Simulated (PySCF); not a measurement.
**CH9GaSi2 (SMILES [SiH3]C[SiH2][GaH2]): levels of theory compared**

Wanted: a comparison of 6 runs (HF/STO-3G, HF/3-21G, HF/def2-SVP, wB97X/6-31G, PBE0/def2-SVP, PBE/def2-TZVP) of CH9GaSi2. 

Program for the calculation: PySCF 2.14.0.

**1. The system as given**

The species is CH9GaSi2 (13 atoms), meant as a singlet with charge 0. SMILES: `[SiH3]C[SiH2][GaH2]`. The shape comes from GFN2-xTB, which is rough for such elements, and wasn't checked as a minimum. This is one conformer, not always the lowest.

Bond lengths: Si1–C2 1.899 Å, C2–Si3 1.916 Å, Si3–Ga4 2.405 Å, Si1–H5 1.465 Å, Si1–H6 1.466 Å, Si1–H7 1.482 Å, C2–H8 1.088 Å, C2–H9 1.093 Å, Si3–H10 1.482 Å, Si3–H11 1.481 Å, Ga4–H12 1.621 Å, Ga4–H13 1.624 Å. Some angles: Si1–C2–Si3 112.4°, C2–Si3–Ga4 100.5°, Si1–C2–H8 110.6°, Si1–C2–H9 108.2°, Si3–C2–H8 111.6°, Si3–C2–H9 107.1°, C2–Si1–H5 110.1°, C2–Si1–H6 109.2°, C2–Si1–H7 108.6°, C2–Si3–H10 108.9°.

**2. Energy and gradient at HF/STO-3G (run 1)**

File calc.py:

```python
# [SiH3]C[SiH2][GaH2]
from pyscf import gto, scf

mol = gto.M(
    atom='''
Si    -3.355908     0.560795     0.701221
C     -0.473055     2.166817    -0.710934
Si     2.626738     0.884883     0.653637
Ga     2.442773    -3.423674    -0.783575
H     -5.580796     1.043129    -0.873318
H     -3.798803     1.555245     3.248968
H     -2.852749    -2.189342     0.865589
H     -0.607358     4.207740    -0.500947
H     -0.448886     1.784279    -2.741463
H      4.752378     2.436216    -0.306816
H      2.606386     1.240360     3.428662
H      0.455613    -4.444749    -2.878506
H      4.233629    -5.821717    -0.102537
''',
    basis='sto-3g',
    unit='bohr',
    verbose=4,
    max_memory=1860,
)

hf = scf.RHF(mol)
hf.conv_tol = 1e-10
hf.kernel()
if not hf.converged:
    hf = hf.newton().run(hf.mo_coeff, hf.mo_occ)

etot = hf.e_tot
print('Final energy', etot)
grad = hf.nuc_grad_method().kernel()
hf.analyze()
```

Run with:

```console
OMP_NUM_THREADS=1 python calc.py
```

Standard output:

```text
PySCF version 2.14.0

[... 86 lines left out ...]
SCF not converged.
[... 74 lines left out ...]
Nuclear Repulsion Energy =             388.328588373309628
[... 7 lines left out ...]
MO #2   energy= -67.9768277741555  occ= 2
[... 5 lines left out ...]
MO #8   energy= -10.9550959947924  occ= 2
[... 5 lines left out ...]
MO #14  energy= -3.98370973650156  occ= 2
[... 5 lines left out ...]
MO #20  energy= -3.94170391637558  occ= 2
[... 5 lines left out ...]
MO #26  energy= -0.460490213324195 occ= 2
[... 5 lines left out ...]
MO #32  energy= -0.358683941334167 occ= 2
[... 5 lines left out ...]
MO #38  energy= 0.172999204977402  occ= 0
[... 5 lines left out ...]
MO #44  energy= 0.552615414957343  occ= 0
[... 5 lines left out ...]
MO #50  energy= 0.773869003205567  occ= 0
[... 27 lines left out ...]
pop of  3 Ga 3s           1.99920
pop of  3 Ga 4s           1.24758
pop of  3 Ga 2px          2.00000
pop of  3 Ga 2py          2.00000
pop of  3 Ga 2pz          2.00000
pop of  3 Ga 3px          1.99906
pop of  3 Ga 3py          1.99903
pop of  3 Ga 3pz          1.99906
pop of  3 Ga 4px          0.48749
pop of  3 Ga 4py          0.90437
pop of  3 Ga 4pz          0.64726
pop of  3 Ga 3dxy         1.87175
pop of  3 Ga 3dyz         1.95154
pop of  3 Ga 3dz^2        1.94211
pop of  3 Ga 3dxz         1.95898
pop of  3 Ga 3dx2-y2      1.94518
pop of  4 H 1s            1.14314
pop of  5 H 1s            1.14655
pop of  6 H 1s            1.15267
pop of  7 H 1s            0.98064
pop of  8 H 1s            0.98088
pop of  9 H 1s            1.13893
pop of  10 H 1s           1.14421
pop of  11 H 1s           1.08226
pop of  12 H 1s           1.08306
 ** Mulliken atomic charges  **
charge of    0Si =      0.59676
charge of    1C =     -0.34528
charge of    2Si =      0.55346
charge of    3Ga =      0.04740
charge of    4H =     -0.14314
charge of    5H =     -0.14655
charge of    6H =     -0.15267
charge of    7H =      0.01936
charge of    8H =      0.01912
charge of    9H =     -0.13893
charge of   10H =     -0.14421
charge of   11H =     -0.08226
charge of   12H =     -0.08306
Dipole moment(X, Y, Z, Debye):  0.07728,  0.78666,  0.17233
```

It took 14 s on 1 thread of Intel Xeon at 2.50GHz (Skylake/Cascade Lake), shared host; peak memory 0.13 GiB.

**3. Energy and forces at HF/3-21G (run 2)**

File run.py:

```python
from pyscf import gto, scf

mol = gto.Mole()
mol.atom = '''
Si  -1.775870   0.296760   0.371070
C   -0.250330   1.146630  -0.376210
Si   1.390010   0.468260   0.345890
Ga   1.292660  -1.811730  -0.414650
H   -2.953230   0.552000  -0.462140
H   -2.010240   0.823000   1.719280
H   -1.509610  -1.158550   0.458050
H   -0.321400   2.226640  -0.265090
H   -0.237540   0.944200  -1.450720
H    2.514850   1.289190  -0.162360
H    1.379240   0.656370   1.814370
H    0.241100  -2.352060  -1.523240
H    2.240340  -3.080720  -0.054260
'''
mol.max_memory = 1860
mol.basis = '3-21g'
mol.verbose = 4
mol.spin = 0
mol.build()

mf = scf.RHF(mol)
mf.conv_tol = 1e-10
mf.kernel()
if not mf.converged:
    mf = mf.newton().run(mf.mo_coeff, mf.mo_occ)

e_tot = mf.e_tot
print('E = %.10f Eh' % e_tot)
grad = mf.nuc_grad_method().kernel()
mf.analyze()
```

Run with:

```console
OMP_NUM_THREADS=1 python run.py
```

Standard output:

```text
PySCF version 2.14.0

[... 84 lines left out ...]
Two-electron Energy =                 1384.105630403113082
[... 8 lines left out ...]
MO #5   energy= -42.2044533830303  occ= 2
[... 6 lines left out ...]
MO #12  energy= -4.41699140215128  occ= 2
[... 6 lines left out ...]
MO #19  energy= -4.19611950717772  occ= 2
[... 6 lines left out ...]
MO #26  energy= -0.953386445136255 occ= 2
[... 6 lines left out ...]
MO #33  energy= -0.47990442741733  occ= 2
[... 6 lines left out ...]
MO #40  energy= 0.137880464567043  occ= 0
[... 6 lines left out ...]
MO #47  energy= 0.269152428774421  occ= 0
[... 6 lines left out ...]
MO #54  energy= 0.396842048487924  occ= 0
[... 6 lines left out ...]
MO #61  energy= 0.679982939051827  occ= 0
[... 6 lines left out ...]
MO #68  energy= 1.34806197965749   occ= 0
[... 6 lines left out ...]
MO #75  energy= 2.02536433195974   occ= 0
[... 52 lines left out ...]
pop of  3 Ga 5py          0.01175
pop of  3 Ga 5pz          0.00288
pop of  3 Ga 3dxy         1.99365
pop of  3 Ga 3dyz         1.99504
pop of  3 Ga 3dz^2        1.99725
pop of  3 Ga 3dxz         1.99407
pop of  3 Ga 3dx2-y2      1.99522
pop of  4 H 1s            1.10567
pop of  4 H 2s            0.00117
pop of  5 H 1s            1.11109
pop of  5 H 2s            0.00135
pop of  6 H 1s            1.12640
pop of  6 H 2s            0.00124
pop of  7 H 1s            0.87570
pop of  7 H 2s            0.00839
pop of  8 H 1s            0.88399
pop of  8 H 2s            0.00775
pop of  9 H 1s            1.09377
pop of  9 H 2s            0.00128
pop of  10 H 1s           1.09929
pop of  10 H 2s           0.00158
pop of  11 H 1s           1.12265
pop of  11 H 2s           0.00098
pop of  12 H 1s           1.12221
pop of  12 H 2s           0.00088
 ** Mulliken atomic charges  **
charge of    0Si =      0.56958
charge of    1C =     -0.65237
charge of    2Si =      0.35180
charge of    3Ga =      0.29637
charge of    4H =     -0.10684
charge of    5H =     -0.11244
charge of    6H =     -0.12765
charge of    7H =      0.11591
charge of    8H =      0.10827
charge of    9H =     -0.09506
charge of   10H =     -0.10086
charge of   11H =     -0.12363
charge of   12H =     -0.12309
Dipole moment(X, Y, Z, Debye): -0.06141,  0.99413, -0.09925
```

It took 13 s on 1 thread of Intel Xeon at 2.50GHz (Skylake/Cascade Lake), shared host; peak memory 0.15 GiB.

**4. Energy and forces at HF/def2-SVP (run 3)**

File run.py:

```python
import pyscf.grad
from pyscf import gto

molecule = gto.Mole()
molecule.atom = '''
Si    -1.775870     0.296760     0.371070
C     -0.250330     1.146630    -0.376210
Si     1.390010     0.468260     0.345890
Ga     1.292660    -1.811730    -0.414650
H     -2.953230     0.552000    -0.462140
H     -2.010240     0.823000     1.719280
H     -1.509610    -1.158550     0.458050
H     -0.321400     2.226640    -0.265090
H     -0.237540     0.944200    -1.450720
H      2.514850     1.289190    -0.162360
H      1.379240     0.656370     1.814370
H      0.241100    -2.352060    -1.523240
H      2.240340    -3.080720    -0.054260
'''
molecule.verbose = 3
molecule.spin = 0
molecule.max_memory = 1860
molecule.basis = 'def2-svp'
molecule.build()

mf = molecule.RHF()
mf.conv_tol = 1e-10
mf.kernel()
if not mf.converged:
    mf = mf.newton().run(mf.mo_coeff, mf.mo_occ)

energy = mf.e_tot
print(f'total energy: {energy:.8f} hartree')
grad = mf.Gradients().kernel()
dip = mf.dip_moment()
pop, q = mf.mulliken_pop()
```

Run with:

```console
OMP_NUM_THREADS=1 python run.py
```

Standard output:

```text
converged SCF energy = -2543.739993472
total energy: -2543.73999347 hartree
[... 8 lines left out ...]
Dipole moment(X, Y, Z, Debye): -0.08402,  1.23133, -0.05797
[... 102 lines left out ...]
pop of  7 H 2pz           0.00427
pop of  8 H 1s            0.73309
pop of  8 H 2s            0.14872
pop of  8 H 2px           0.00575
pop of  8 H 2py           0.00449
pop of  8 H 2pz           0.01736
pop of  9 H 1s            0.74122
pop of  9 H 2s            0.36333
pop of  9 H 2px           0.00588
pop of  9 H 2py           0.00391
pop of  9 H 2pz           0.00162
pop of  10 H 1s           0.74315
pop of  10 H 2s           0.36338
pop of  10 H 2px          0.00052
pop of  10 H 2py          0.00110
pop of  10 H 2pz          0.00973
pop of  11 H 1s           0.68726
pop of  11 H 2s           0.48866
pop of  11 H 2px          0.00284
pop of  11 H 2py          0.00160
pop of  11 H 2pz          0.00317
pop of  12 H 1s           0.68689
pop of  12 H 2s           0.48710
pop of  12 H 2px          0.00230
pop of  12 H 2py          0.00458
pop of  12 H 2pz          0.00061
 ** Mulliken atomic charges  **
charge of    0Si =      0.69698
charge of    1C =     -0.66726
charge of    2Si =      0.38106
charge of    3Ga =      0.44693
charge of    4H =     -0.13649
charge of    5H =     -0.13588
charge of    6H =     -0.16914
charge of    7H =      0.09209
charge of    8H =      0.09058
charge of    9H =     -0.11597
charge of   10H =     -0.11788
charge of   11H =     -0.18354
charge of   12H =     -0.18149
```

Run time: 48 s. Hardware: 1 thread of Intel Xeon at 2.50GHz (Skylake/Cascade Lake), shared host; peak memory 0.37 GiB.

Runs 4 to 5 aren't shown in full; the table further down has their settings and results.

**5. Energy and gradient at PBE/def2-TZVP (run 6)**

File input.py:

```python
# [SiH3]C[SiH2][GaH2]
import pyscf.grad
from pyscf import gto, dft

mol = gto.M(
    atom='''
Si      -1.775870       0.296760       0.371070
C       -0.250330       1.146630      -0.376210
Si       1.390010       0.468260       0.345890
Ga       1.292660      -1.811730      -0.414650
H       -2.953230       0.552000      -0.462140
H       -2.010240       0.823000       1.719280
H       -1.509610      -1.158550       0.458050
H       -0.321400       2.226640      -0.265090
H       -0.237540       0.944200      -1.450720
H        2.514850       1.289190      -0.162360
H        1.379240       0.656370       1.814370
H        0.241100      -2.352060      -1.523240
H        2.240340      -3.080720      -0.054260
''',
    charge=0,
    max_memory=1860,
    verbose=3,
    basis='def2-tzvp',
)

mf = dft.RKS(mol)
mf.xc = 'pbe'
mf.grids.level = 5
mf.conv_tol = 1e-10
mf.kernel()
if not mf.converged:
    mf = mf.newton().run(mf.mo_coeff, mf.mo_occ)

energy = mf.e_tot
print(f'total energy: {energy:.8f} hartree')
grad = mf.Gradients().kernel()
mf.analyze()
```

Run with:

```console
OMP_NUM_THREADS=1 python input.py
```

Standard output:

```text
converged SCF energy = -2546.69808140398
[... 18 lines left out ...]
MO #9   energy= -5.26719796353891  occ= 2
[... 17 lines left out ...]
MO #27  energy= -0.483245690683351 occ= 2
[... 17 lines left out ...]
MO #45  energy= 0.0380894866575536 occ= 0
[... 17 lines left out ...]
MO #63  energy= 0.226070399275207  occ= 0
[... 17 lines left out ...]
MO #81  energy= 0.461194709399528  occ= 0
[... 17 lines left out ...]
MO #99  energy= 0.849963786064377  occ= 0
[... 17 lines left out ...]
MO #117 energy= 1.08817441441954   occ= 0
[... 17 lines left out ...]
MO #135 energy= 1.50410173950533   occ= 0
[... 17 lines left out ...]
MO #153 energy= 1.95353880633436   occ= 0
[... 17 lines left out ...]
MO #171 energy= 2.38943774359145   occ= 0
[... 17 lines left out ...]
MO #189 energy= 3.23603781038547   occ= 0
[... 17 lines left out ...]
MO #207 energy= 21.9253194189397   occ= 0
[... 14 lines left out ...]
Dipole moment(X, Y, Z, Debye): -0.15814,  1.30767, -0.18492
```

Wall time 10 min (1 thread of Intel Xeon at 2.50GHz (Skylake/Cascade Lake), shared host); peak memory 1.7 GiB.

**6. The series**

```csv
run,level,integration grid,energy (Eh),dipole moment (D),HOMO energy (eV),LUMO energy (eV),wall time
1,HF/STO-3G,–,-2514.719601,0.81,-6.79,4.71,14 s
2,HF/3-21G,–,-2531.469702,1.00,-10.08,0.78,13 s
3,HF/def2-SVP,–,-2543.739993,1.24,-10.19,0.83,48 s
4,wB97X/6-31G,5,-2546.894043,1.19,-9.85,-0.09,3.2 min
5,PBE0/def2-SVP,5,-2546.318532,1.23,-7.65,-2.06,2 min
6,PBE/def2-TZVP,5,-2546.698081,1.33,-6.56,-2.87,10 min
```

**7. What came out**

| quantity | value |
| --- | --- |
| run 6: total energy | -2546.69808 Eh |
| run 6: dipole moment | 1.33 D |
| run 6: HOMO energy | -6.56 eV |
| run 6: LUMO energy | -2.87 eV |
| run 6: HOMO–LUMO gap | 3.70 eV |
| run 6: largest force on an atom | 1.126 eV/Å |

The dipole moment runs from 0.81 D (HF/STO-3G) to 1.33 D (PBE/def2-TZVP). The two ends differ in method and basis. The HOMO–LUMO gap runs from 3.70 eV (PBE/def2-TZVP) to 11.49 eV (HF/STO-3G). Totals of different functionals can't be ranked against each other. In run 1 the basis is minimal, so dipoles, gaps and forces are rough. All runs together took 17 min, the longest 10 min.
